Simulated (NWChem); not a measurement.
Isomers of C$_{5}$H$_{6}$, each optimised at B3LYP/6-31G* with NWChem, gas phase unless a solvent is named. Flexible species stand in one conformer each, which need not be the lowest. Pople sets run with spherical d functions.

A: C#CC(=C)C
B: C(#CC)C=C
C: C1=CCC=C1
D: C=C=CC=C

### Question
Rank them by orbital gap (eV), B3LYP/6-31G*, lowest first.

### Answer
C (5.49), D (5.62), B (5.72), A (5.92)
